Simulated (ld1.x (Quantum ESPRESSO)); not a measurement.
**A PAW potential for ruthenium, from input to tests**

Task: generate the file, and judge it by its errors in other configurations, its logarithmic derivatives, its ghosts and its cutoff.

Method: ld1.x (Quantum ESPRESSO) 7.5, revPBE, scalar-relativistic.

**1. The design**

Typed settings, in words:

```json
{"element": "ruthenium (Ru, Z = 44)", "type": "PAW", "frozen core": "[Ar] 3d10", "valence charge": "16", "reference configuration": "4s2 4p6 4d7 5s0 5p0 (charge +1)", "partial waves": "4s (bound): rcut 1.30, rcutus 1.60 bohr; 5s (bound, empty): rcut 1.30, rcutus 1.60 bohr; 4p (bound): rcut 1.50, rcutus 1.60 bohr; 5p (bound, empty): rcut 1.50, rcutus 1.60 bohr; 4d (bound): rcut 1.45, rcutus 1.70 bohr; 4d channel at -0.2 Ry: rcut 1.45, rcutus 1.70 bohr", "local potential": "all-electron potential smoothed inside 1.50 bohr (lloc = -1)", "core correction": "Bessel-smoothed model core inside 1.10 bohr", "augmentation charge": "BESSEL, radius 1.05 bohr"}
```

**2. The generation run**

Ru.in

```
 &input
   title='Ru', zed=44., rel=1, dft='REVPBE', iswitch=3,
   config='[Kr] 4d7 5s0 5p0',
   nld=3, rlderiv=1.85, eminld=-8.0, emaxld=5.0, deld=0.04
 /
 &inputp
   pseudotype=3, lpaw=.true., tm=.true., lloc=-1, rcloc=1.50,
   nlcc=.true., new_core_ps=.true., rcore=1.10,
   which_augfun='BESSEL', rmatch_augfun=1.05,
   file_pseudopw='Ru.UPF', file_wfcaegen='ae.wfc', file_wfcncgen='nc.wfc', file_beta='beta', file_chi='chi', file_wfcusgen='us.wfc'
 /
6
4S  1  0   2.00   0.00  1.30  1.60  0.0
5S  2  0   0.00   0.00  1.30  1.60  0.0
4P  2  1   6.00   0.00  1.50  1.60  0.0
5P  3  1   0.00   0.00  1.50  1.60  0.0
4D  3  2   7.00   0.00  1.45  1.70  0.0
4D  3  2   0.00  -0.20  1.45  1.70  0.0
 &test
   configts(1)='4s2 4p6 4d7 5s0 5p0'
 /
```

Launch:

```bash
$ ld1.x < Ru.in > Ru.out
```

What the program wrote to Ru.out (without the banner and most projector matrices):

```text
     Program LD1 v.7.5
     --------------------------- All-electron run ----------------------------

     Ru
     scalar relativistic calculation

     atomic number is 44.00
     dft =REVPBE   lsd =0 sic =0 latt =0  beta=0.20 tr2=1.0E-14
     Exchange-correlation= REVPBE
                           (   1   4   4   4   0   0   0)
     mesh =1233 r(mesh) = 101.06970 a.u. xmin = -7.00 dx = 0.01250
     1 Ry =  13.60569312 eV, c = 137.03599908

     n l     nl                  e(Ry)          e(Ha)          e(eV)
     1 0     1S 1( 2.00)     -1612.9943      -806.4971    -21945.9052
     2 0     2S 1( 2.00)      -232.3668      -116.1834     -3161.5112
     2 1     2P 1( 6.00)      -208.1405      -104.0702     -2831.8955
     3 0     3S 1( 2.00)       -41.3616       -20.6808      -562.7528
     3 1     3P 1( 6.00)       -33.4007       -16.7004      -454.4397
     4 0     4S 1( 2.00)        -6.1502        -3.0751       -83.6777
     4 1     4P 1( 6.00)        -3.9518        -1.9759       -53.7675
     3 2     3D 1(10.00)       -20.6007       -10.3004      -280.2868
     4 2     4D 1( 7.00)        -0.9153        -0.4577       -12.4537
     5 0     5S 1( 0.00)        -0.7609        -0.3805       -10.3528
     5 1     5P 1( 0.00)        -0.4456        -0.2228        -6.0625

     final scf error:  8.5E-15 reached in  28 iterations

     Etot =   -9061.403324 Ry,   -4530.701662 Ha, -123286.672896 eV

     Ekin =    9370.466870 Ry,    4685.233435 Ha,  127491.696649 eV
     Encl =  -21835.833881 Ry,  -10917.916940 Ha, -297091.654867 eV
     Eh   =    3670.864114 Ry,    1835.432057 Ha,   49944.650638 eV
     Exc  =    -266.900428 Ry,    -133.450214 Ha,   -3631.365316 eV

     normalization and overlap integrals

     s(1S/1S) =  1.000000  <r> =   0.0334  <r2> =    0.0015  r(max) =   0.0216
     s(2S/2S) =  1.000000  <r> =   0.1457  <r2> =    0.0250  r(max) =   0.1229
     s(2P/2P) =  1.000000  <r> =   0.1270  <r2> =    0.0197  r(max) =   0.0981
     s(3S/3S) =  1.000000  <r> =   0.4026  <r2> =    0.1855  r(max) =   0.3600
     s(3P/3P) =  1.000000  <r> =   0.4029  <r2> =    0.1888  r(max) =   0.3555
     s(4S/4S) =  1.000000  <r> =   1.0201  <r2> =    1.1798  r(max) =   0.9193
     s(4P/4P) =  1.000000  <r> =   1.1297  <r2> =    1.4641  r(max) =   0.9785
     s(3D/3D) =  1.000000  <r> =   0.3841  <r2> =    0.1766  r(max) =   0.3022
     s(4D/4D) =  1.000000  <r> =   1.6399  <r2> =    3.2995  r(max) =   1.2102
     s(5S/5S) =  1.000000  <r> =   3.0836  <r2> =   10.8307  r(max) =   2.5943
     s(5P/5P) =  1.000000  <r> =   4.0274  <r2> =   18.5343  r(max) =   3.3730

     ------------------------ End of All-electron run ------------------------

     --------------------- Generating PAW atomic setup --------------------

      Generating local potential from pseudized AE potential:
      Matching radius rcloc =   1.5000

      Local pseudo, rcloc= 1.516 Estimated cut-off energy=    10.73 Ry

      Computing core charge for nlcc:

       r > 1.11 : true rho core
      Core charge pseudized with two Bessel functions
      Integrated core pseudo-charge :   1.85
      Wfc-us  4S rcutus= 1.593  Estimated cut-off energy=    21.46 Ry
      Wfc-us  5S rcutus= 1.593  Estimated cut-off energy=    42.99 Ry
      Wfc-us  4P rcutus= 1.593  Estimated cut-off energy=    32.85 Ry
      Wfc-us  5P rcutus= 1.593  Estimated cut-off energy=    57.67 Ry
      Wfc-us  4D rcutus= 1.717  Estimated cut-off energy=    38.89 Ry
      Wfc-us  4D rcutus= 1.717  Estimated cut-off energy=    41.82 Ry

     Required augmentation: BESSEL   radius:    1.050000
     Suggested rho cutoff for augmentation:  89.24 Ry

     Estimated PAW energy = -430.899633 Ryd

     The PAW screened D coefficients
    10.46697     4.65387     0.00000     0.00000     0.00000     0.00000
     4.65387     1.89891     0.00000     0.00000     0.00000     0.00000
     0.00000     0.00000     1.21188     0.62945     0.00000     0.00000
     0.00000     0.00000     0.62945     0.17742     0.00000     0.00000
     0.00000     0.00000     0.00000     0.00000    -0.24784    -0.15715
     0.00000     0.00000     0.00000     0.00000    -0.15715    -0.09529

     The PAW descreened D coefficients (US)
    -0.20684    -0.63707     0.00000     0.00000     0.00000     0.00000
    -0.63707    -0.61948     0.00000     0.00000     0.00000     0.00000
     0.00000     0.00000     0.20117    -0.52049     0.00000     0.00000
     0.00000     0.00000    -0.52049    -0.38667     0.00000     0.00000
     0.00000     0.00000     0.00000     0.00000     1.24022     0.94299
     0.00000     0.00000     0.00000     0.00000     0.94299     0.71222

     ------------------- End of pseudopotential generation -------------------

     [... the all-electron block is printed once more ...]


     Computing logarithmic derivative in   1.83966
     Computing logarithmic derivative in   1.83966
     Computing the partial wave expansion
     R is outside the sphere for l=    0 j= 0.00
     R is outside the sphere for l=    0 j= 0.00
     R is outside the sphere for l=    1 j= 0.00
     R is outside the sphere for l=    1 j= 0.00
     R is outside the sphere for l=    2 j= 0.00
     R is outside the sphere for l=    2 j= 0.00

     ---------------------- Testing the pseudopotential ----------------------

     Ru
     scalar relativistic calculation

     atomic number is 44.00   valence charge is 16.00
     dft = SLA  PW   REVX PBC   lsd =0 sic =0 latt =0  beta=0.20 tr2=1.0E-14
     mesh =1233 r(mesh) = 101.06970 xmin = -7.00 dx = 0.01250

     n l     nl             e AE (Ry)        e PS (Ry)    De AE-PS (Ry)
     1 0     4S   1( 2.00)       -6.15019       -6.15019       -0.00000
     2 1     4P   1( 6.00)       -3.95184       -3.95184        0.00000
     3 2     4D   1( 7.00)       -0.91533       -0.91534        0.00000
     2 0     5S   1( 0.00)       -0.76092       -0.76092       -0.00000
     3 1     5P   1( 0.00)       -0.44559       -0.44558       -0.00000

     eps = 8.2E-15  iter =  3

     Etot =   -9061.403324 Ry,   -4530.701662 Ha, -123286.672896 eV
     Etotps =  -430.899648 Ry,    -215.449824 Ha,   -5862.688374 eV

     Ekin =     259.833144 Ry,     129.916572 Ha,    3535.210022 eV
     Encl =    -576.764561 Ry,    -288.382280 Ha,   -7847.281617 eV
     Ehrt =     152.932191 Ry,      76.466096 Ha,    2080.748463 eV
     Ecxc =    -266.900422 Ry,    -133.450211 Ha,   -3631.365243 eV
     (Ecc =      -2.889995 Ry,      -1.444998 Ha,     -39.320391 eV)

     ---------------------- End of pseudopotential test ----------------------
```

Run time: 1 s. Hardware: 1 thread, shared host. This counts the later configuration tests of the new file too.

All-electron and pseudo partial waves u(r) = r·R(r), from the program's wave files:

| r (bohr) | 5p AE | 5p PS | 5s AE | 5s PS |
| --- | --- | --- | --- | --- |
| 0.085 | -0.0862 | -0.0108 | -0.1183 | -0.1399 |
| 0.170 | 0.0327 | -0.0418 | 0.0033 | -0.2705 |
| 0.255 | 0.1274 | -0.0885 | 0.1674 | -0.3833 |
| 0.340 | 0.1229 | -0.1444 | 0.1726 | -0.4715 |
| 0.425 | 0.0539 | -0.2018 | 0.0669 | -0.5306 |
| 0.510 | -0.0356 | -0.2531 | -0.0704 | -0.5587 |
| 0.595 | -0.1174 | -0.2921 | -0.1888 | -0.5563 |
| 0.680 | -0.1783 | -0.3144 | -0.2664 | -0.5261 |
| 0.765 | -0.2145 | -0.3181 | -0.2995 | -0.4726 |
| 0.850 | -0.2272 | -0.3038 | -0.2931 | -0.4014 |
| 0.935 | -0.2198 | -0.2739 | -0.2555 | -0.3182 |
| 1.020 | -0.1966 | -0.2324 | -0.1959 | -0.2284 |
| 1.105 | -0.1620 | -0.1833 | -0.1226 | -0.1366 |
| 1.190 | -0.1196 | -0.1305 | -0.0421 | -0.0463 |
| 1.275 | -0.0724 | -0.0768 | 0.0406 | 0.0405 |
| 1.360 | -0.0227 | -0.0239 | 0.1217 | 0.1226 |
| 1.445 | 0.0276 | 0.0274 | 0.1989 | 0.1993 |
| 1.530 | 0.0772 | 0.0772 | 0.2705 | 0.2705 |
| 1.615 | 0.1254 | 0.1254 | 0.3356 | 0.3356 |
| 1.700 | 0.1714 | 0.1714 | 0.3939 | 0.3939 |
| 1.785 | 0.2148 | 0.2148 | 0.4452 | 0.4452 |
| 1.870 | 0.2554 | 0.2554 | 0.4895 | 0.4895 |
| 1.955 | 0.2930 | 0.2930 | 0.5273 | 0.5273 |
| 2.040 | 0.3276 | 0.3276 | 0.5588 | 0.5588 |
| 2.125 | 0.3592 | 0.3592 | 0.5846 | 0.5846 |
| 2.210 | 0.3878 | 0.3878 | 0.6049 | 0.6049 |

**3. Configuration tests**

Ru.test.in

```
 &input
   title='Ru', zed=44., rel=1, dft='REVPBE', iswitch=2,
   config='[Kr] 4d7 5s0 5p0'
 /
 &test
   file_pseudo='Ru.UPF', nconf=8,
   configts(1)='4s2 4p6 4d7 5s0 5p0',
   configts(2)='4s2 4p6 4d7 5s1 5p0',
   configts(3)='4s2 4p6 4d6 5s0 5p0',
   configts(4)='4s2 4p6 4d5 5s0 5p0',
   configts(5)='4s1 4p6 4d7 5s1 5p0',
   configts(6)='4s2 4p6 4d6 5s1 5p1',
   configts(7)='4s2 4p6 4d4 5s0 5p0',
   configts(8)='4s2 4p6 4d8 5s0 5p0'
 /
```

Launch:

```bash
$ ld1.x < Ru.test.in > Ru.test.out
```

Ru.test.out, the pseudopotential blocks (excerpt; [...] marks lines left out):

```text
     ---------------------- Testing the pseudopotential ----------------------

     Ru
     scalar relativistic calculation

     atomic number is 44.00   valence charge is 16.00
     dft =SLA  PW   REVX PBC   lsd =0 sic =0 latt =0  beta=0.20 tr2=1.0E-14
     mesh =1233 r(mesh) = 101.06970 xmin = -7.00 dx = 0.01250

     n l     nl             e AE (Ry)        e PS (Ry)    De AE-PS (Ry)
     1 0     4S   1( 2.00)       -6.15019       -6.15019       -0.00000
     2 1     4P   1( 6.00)       -3.95184       -3.95184        0.00000
     3 2     4D   1( 7.00)       -0.91533       -0.91534        0.00000
     2 0     5S   1( 0.00)       -0.76092       -0.76092       -0.00000
     3 1     5P   1( 0.00)       -0.44559       -0.44558       -0.00000

     eps = 8.2E-15  iter =  3

     Etot =   -9061.403324 Ry,   -4530.701662 Ha, -123286.672896 eV
     Etotps =  -430.899648 Ry,    -215.449824 Ha,   -5862.688374 eV

     Ekin =     259.833144 Ry,     129.916572 Ha,    3535.210022 eV
     Encl =    -576.764561 Ry,    -288.382280 Ha,   -7847.281617 eV
     Ehrt =     152.932191 Ry,      76.466096 Ha,    2080.748463 eV
     Ecxc =    -266.900422 Ry,    -133.450211 Ha,   -3631.365243 eV
     (Ecc =      -2.889995 Ry,      -1.444998 Ha,     -39.320391 eV)

     ---------------------- End of pseudopotential test ----------------------

     ---------------------- Testing the pseudopotential ----------------------

     Ru
     [...]
     n l     nl             e AE (Ry)        e PS (Ry)    De AE-PS (Ry)
     1 0     4S   1( 2.00)       -5.60846       -5.60851        0.00006
     2 1     4P   1( 6.00)       -3.40734       -3.40737        0.00003
     3 2     4D   1( 7.00)       -0.37802       -0.37802       -0.00000
     2 0     5S   1( 1.00)       -0.30423       -0.30421       -0.00002
     3 1     5P   1( 0.00)       -0.06454       -0.06453       -0.00001

     eps = 6.9E-15  iter = 13

     Etot =   -9061.929979 Ry,   -4530.964989 Ha, -123293.838395 eV
     Etotps =  -431.426407 Ry,    -215.713203 Ha,   -5869.855293 eV
     dEtot_ae =      -0.526654 Ry
     dEtot_ps =      -0.526759 Ry,   Delta E=       0.000104 Ry

     [...]
     ---------------------- End of pseudopotential test ----------------------
```

6 tests gave no usable energy difference (4s2 4p6 4d6 5s0 5p0; 4s2 4p6 4d5 5s0 5p0; 4s1 4p6 4d7 5s1 5p0; 4s2 4p6 4d6 5s1 5p1; others); the test run stopped with "negative rho".

The tests as a table, with energies relative to 4s2 4p6 4d7 5s0 5p0.

```tsv
valence configuration	charge	ΔE all-electron (eV)	error AE − PS (meV)
4s2 4p6 4d7 5s1 5p0	0	-7.165	+1.4
```

**4. Logarithmic derivatives**

Taken from the files of the generation run. The phase is arctan(r·u′/u) with u = r·R, unwrapped, with energies in Ry. A pole is an energy at which the radial function vanishes at the test radius. The pseudo phase is shifted by a multiple of π to meet the all-electron one at the reference energy. Levels narrower than the energy grid can be missing from the poles. Left out: s, p, where the overlap operator is not positive , so their phases aren't trusted. The last column is the largest difference on the grid between −1 and +1 Ry.

```tsv
channel	radius (bohr)	reference (Ry)	poles AE	poles PS	window around the reference with phases within 0.05 rad (Ry)	largest difference near zero (rad)
d	1.84	-0.92	0.84	0.83	below 3.8	0.000
```

Phases (rad) along the scan:

```
E (Ry)    d AE    d PS
 -8.00   1.362   1.362
 -7.52   1.354   1.354
 -7.04   1.345   1.345
 -6.56   1.335   1.334
 -6.08   1.322   1.322
 -5.60   1.308   1.308
 -5.12   1.290   1.290
 -4.64   1.268   1.268
 -4.16   1.241   1.240
 -3.68   1.204   1.203
 -3.20   1.150   1.150
 -2.72   1.068   1.067
 -2.24   0.921   0.920
 -1.76   0.601   0.601
 -1.28  -0.152  -0.152
 -0.80  -0.944  -0.944
 -0.32  -1.291  -1.291
  0.16  -1.450  -1.451
  0.64  -1.543  -1.543
  1.12  -1.606  -1.606
  1.60  -1.655  -1.656
  2.08  -1.697  -1.700
  2.56  -1.737  -1.743
  3.04  -1.778  -1.791
  3.52  -1.825  -1.854
  4.00  -1.879  -1.961
  4.48  -1.950  -2.283
  4.96  -2.048  -4.147
```

**5. Cutoff and ghost test in a Bessel basis**

This step uses the generator's waves and projectors in a separate script. Basis: spherical Bessel functions vanishing at 20 bohr, q² up to the cutoff; potential fixed at the reference.

No cutoffs are read. The overlap operator is not positive in s, p (lowest eigenvalue -0.004), so the test is not defined there. The ghost test is not conclusive.

**6. Outcome**

| quantity | value |
| --- | --- |
| cutoffs | not determined |
| bound ghosts | not determined |
| largest test error (AE − PS) | +1.4 meV, for 4s2 4p6 4d7 5s1 5p0 (6 tests unsolved) |
| largest phase difference near zero energy, channels read | 0.000 rad |
| lowest eigenvalue of the overlap (Bessel basis) | -0.004 (s) |

The overlap operator is not positive definite in s, p, so a plane-wave run would break down once the basis is large enough. The worst unpolarised test, 4s2 4p6 4d7 5s1 5p0, is off by 1.4 meV on 7.2 eV; by total energies transferability rates as very good where solved. The test run broke off, so later configurations gave nothing; the verdict rests on few tests. No cutoffs are read. Ghosts could not be judged. Near zero energy the phases of the channels with partial waves that could be evaluated agree within 0.001 rad. All of this concerns the isolated atom, not yet a solid.
